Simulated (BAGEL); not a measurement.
**UHF/6-31G(d) (density fitting with qzvpp-jkfit, spherical functions) run of C2H5Si2 (SMILES [SiH2]C#C[SiH3])**

Aim: the electronic atomisation energy of C2H5Si2 at UHF/6-31G* (density fitting with qzvpp-jkfit, spherical functions), from 4 runs. 

The calculation is run with BAGEL 1.2.2.

10 further runs of the same task are left out: 10 set aside as unsound or not needed.

### 1 The system as given

The species is C2H5Si2 (9 atoms), meant as a doublet with charge 0. SMILES: `[SiH2]C#C[SiH3]`. Geometry: relaxed at PBE0-D4/def2-TZVP.

Bond lengths: Si1–C2 1.802 Å, C2–C3 1.219 Å, C3–Si4 1.824 Å, Si1–H5 1.483 Å, Si1–H6 1.483 Å, Si4–H7 1.483 Å, Si4–H8 1.483 Å, Si4–H9 1.483 Å. Some angles: Si1–C2–C3 174.7°, C2–C3–Si4 179.2°, C2–Si1–H5 111.6°, C2–Si1–H6 111.6°, C3–Si4–H7 109.4°, C3–Si4–H8 109.1°, C3–Si4–H9 109.1°, H5–Si1–H6 112.7°, H7–Si4–H8 109.7°, H7–Si4–H9 109.7°.

### 2 The energy at UHF/6-31G(d) (density fitting with qzvpp-jkfit, spherical functions)

hf.json

```json
{ "bagel" : [

{
  "title" : "molecule",
  "basis" : "6-31gs.json",
  "df_basis" : "qzvpp-jkfit",
  "angstrom" : true,
  "geometry" : [
    { "atom" : "Si", "xyz" : [   -0.083300,    2.376400,   -1.321900 ] },
    { "atom" : "C", "xyz" : [   -0.023100,    0.801400,   -0.449000 ] },
    { "atom" : "C", "xyz" : [    0.126900,   -0.244300,    0.159700 ] },
    { "atom" : "Si", "xyz" : [    0.325700,   -1.814500,    1.066500 ] },
    { "atom" : "H", "xyz" : [   -0.415500,    2.194400,   -2.755900 ] },
    { "atom" : "H", "xyz" : [   -0.980900,    3.343200,   -0.644000 ] },
    { "atom" : "H", "xyz" : [   -0.967800,   -2.540700,    1.082700 ] },
    { "atom" : "H", "xyz" : [    1.354200,   -2.640400,    0.388100 ] },
    { "atom" : "H", "xyz" : [    0.752400,   -1.521900,    2.456600 ] }
  ]
},
{
  "title" : "uhf",
  "nopen" : 1
},
{
  "title" : "print",
  "file" : "orbitals.molden",
  "orbitals" : true
}

]}
```

The basis set 6-31G* is read from a file made from the Basis Set Exchange's data (not shown).

Run with:

```sh
$ BAGEL_NUM_THREADS=1 BAGEL hf.json > hf.out
```

Standard output:

```text
* using 1 threads per process

  ===============================================================
  ===============================================================

  *** Geometry ***

  { "atom" : "Si", "xyz" : [     -0.157414,      4.490745,     -2.498029 ] },
  { "atom" : "C", "xyz" : [     -0.043653,      1.514427,     -0.848487 ] },
  { "atom" : "C", "xyz" : [      0.239806,     -0.461660,      0.301789 ] },
[... 5 lines of this table left out ...]
  { "atom" : "H", "xyz" : [      1.421830,     -2.875974,      4.642301 ] },

  Number of auxiliary basis functions:      496

  Since a DF basis is specified, we compute 2- and 3-index integrals:
    o Being stored without compression. Storage requirement is 0.022 GB

  Number of basis functions:       74
  Number of electrons      :       45

    * METHOD: MOLECULE                             0.25

  *** Open-shell HF ***

  === Nuclear Repulsion ===
   158.4803231195

      * DIIS with orbital gradients will be used.

  === UHF iteration (6-31gs.json) ===
      0       -656.24914091          0.02987344           0.11
      1       -656.36207918          0.01416028           0.11
      2       -656.38439937          0.00608234           0.11
[... 25 lines of this table left out ...]
     28       -656.39188771          0.00000001           0.11
    * SCF iteration converged.

    * S^2 (UHF) is 0.9040

    * Permanent dipole moment:
           (   -0.065650,     0.010926,    -0.023429) a.u.

    * METHOD: UHF                                  3.38

    * METHOD: PRINT                                0.01

  ===============================================================
```

Run time: 3.9 s. Hardware: 1 thread of Arm Neoverse V1, shared host; peak memory 0.11 GiB.

### 3 The C atom, same level

input.json

```json
{ "bagel": [

{
  "title": "molecule",
  "basis": "6-31gs.json",
  "df_basis": "qzvpp-jkfit",
  "angstrom": true,
  "geometry": [
    { "atom": "C", "xyz": [       0.000000,       0.000000,       0.000000 ] }
  ]
},

{ "title": "uhf", "nopen": 2 },

{ "title": "print", "file": "orbitals.molden", "orbitals": true }

]}
```

The basis set 6-31G* is read from a file made from the Basis Set Exchange's data (not shown).

Run the same way, it converges to -37.68057 Eh (log not shown).

### 4 The H atom at the same level

job.json

```json
{ "bagel": [

{
  "title": "molecule",
  "basis": "6-31gs.json",
  "df_basis": "qzvpp-jkfit",
  "angstrom": "true",
  "geometry": [
    { "atom": "H", "xyz": [       0.000000,       0.000000,       0.000000 ] }
  ]
},

{ "title": "uhf", "nopen": 1 },

{ "title": "print", "file": "orbitals.molden", "orbitals": "true" }

]}
```

The basis set 6-31G* is read from a file made from the Basis Set Exchange's data (not shown).

Run the same way, it converges to -0.49823 Eh (log not shown).

### 5 The Si atom at the same level

input.json: that of step 3 with these lines changed.

```diff
@@ -8,3 +8,3 @@
   "geometry": [
-    { "atom": "C", "xyz": [       0.000000,       0.000000,       0.000000 ] }
+    { "atom": "Si", "xyz": [       0.000000,       0.000000,       0.000000 ] }
   ]
```

The basis set 6-31G* is read from a file made from the Basis Set Exchange's data (not shown).

Run the same way, it converges to -288.83102 Eh (log not shown).

### 6 Results

Level: UHF/6-31G* (density fitting with qzvpp-jkfit, spherical functions).

| quantity | value |
| --- | --- |
| molecule: total energy | -656.39189 Eh |
| molecule: dipole moment | 0.18 D |
| molecule: ⟨S²⟩ | 0.904 |
| C atom: total energy | -37.68057 Eh |
| C atom: dipole moment | 0.00 D |
| C atom: ⟨S²⟩ | 2.005 |
| H atom: total energy | -0.49823 Eh |
| H atom: dipole moment | 0.00 D |
| H atom: ⟨S²⟩ | 0.750 |
| Si atom: total energy | -288.83102 Eh |
| Si atom: dipole moment | 0.00 D |
| Si atom: ⟨S²⟩ | 2.006 |
| electronic atomisation energy | 23.879 eV |

**Reading.** Taking the molecule apart into free atoms costs 23.88 eV (551 kcal/mol), before zero-point energy and without spin-orbit coupling. Hartree–Fock lacks the correlation of the bonding pairs, which as a rule makes this value much too low; in minimal bases other errors can mask that. ⟨S²⟩ (molecule) is 0.90 where a pure doublet has 0.75: the reference is spin-contaminated.
